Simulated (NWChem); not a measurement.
imidazole (C₃H₄N₂); SMILES c1c[nH]cn1

Program: NWChem. Structure relaxed at the B3LYP/6-31G* (spherical d) level. Level M06-L/def2-SVP: energy and gradient on several grids; changes count from the extra-fine grid, which is no exact limit either.

Which is the coarsest grid (fine; medium; coarse; xcoarse; xfine) from which on the energy stays within 100 μHa and each gradient component within 200 μHa/bohr of xfine?

fine.
```
grid     size of the energy change (μHa)  largest change of a gradient component (μHa/bohr)  time, medium = 1 (rough)
-------  -------------------------------  -------------------------------------------------  ------------------------
xcoarse                            10000                                               6000                   about 1
coarse                              1000                                                700                   about 1
medium                                20                                                400                   about 1
fine                                < 10                                                 90                   about 1
xfine                               < 10                                               < 30                         2
```
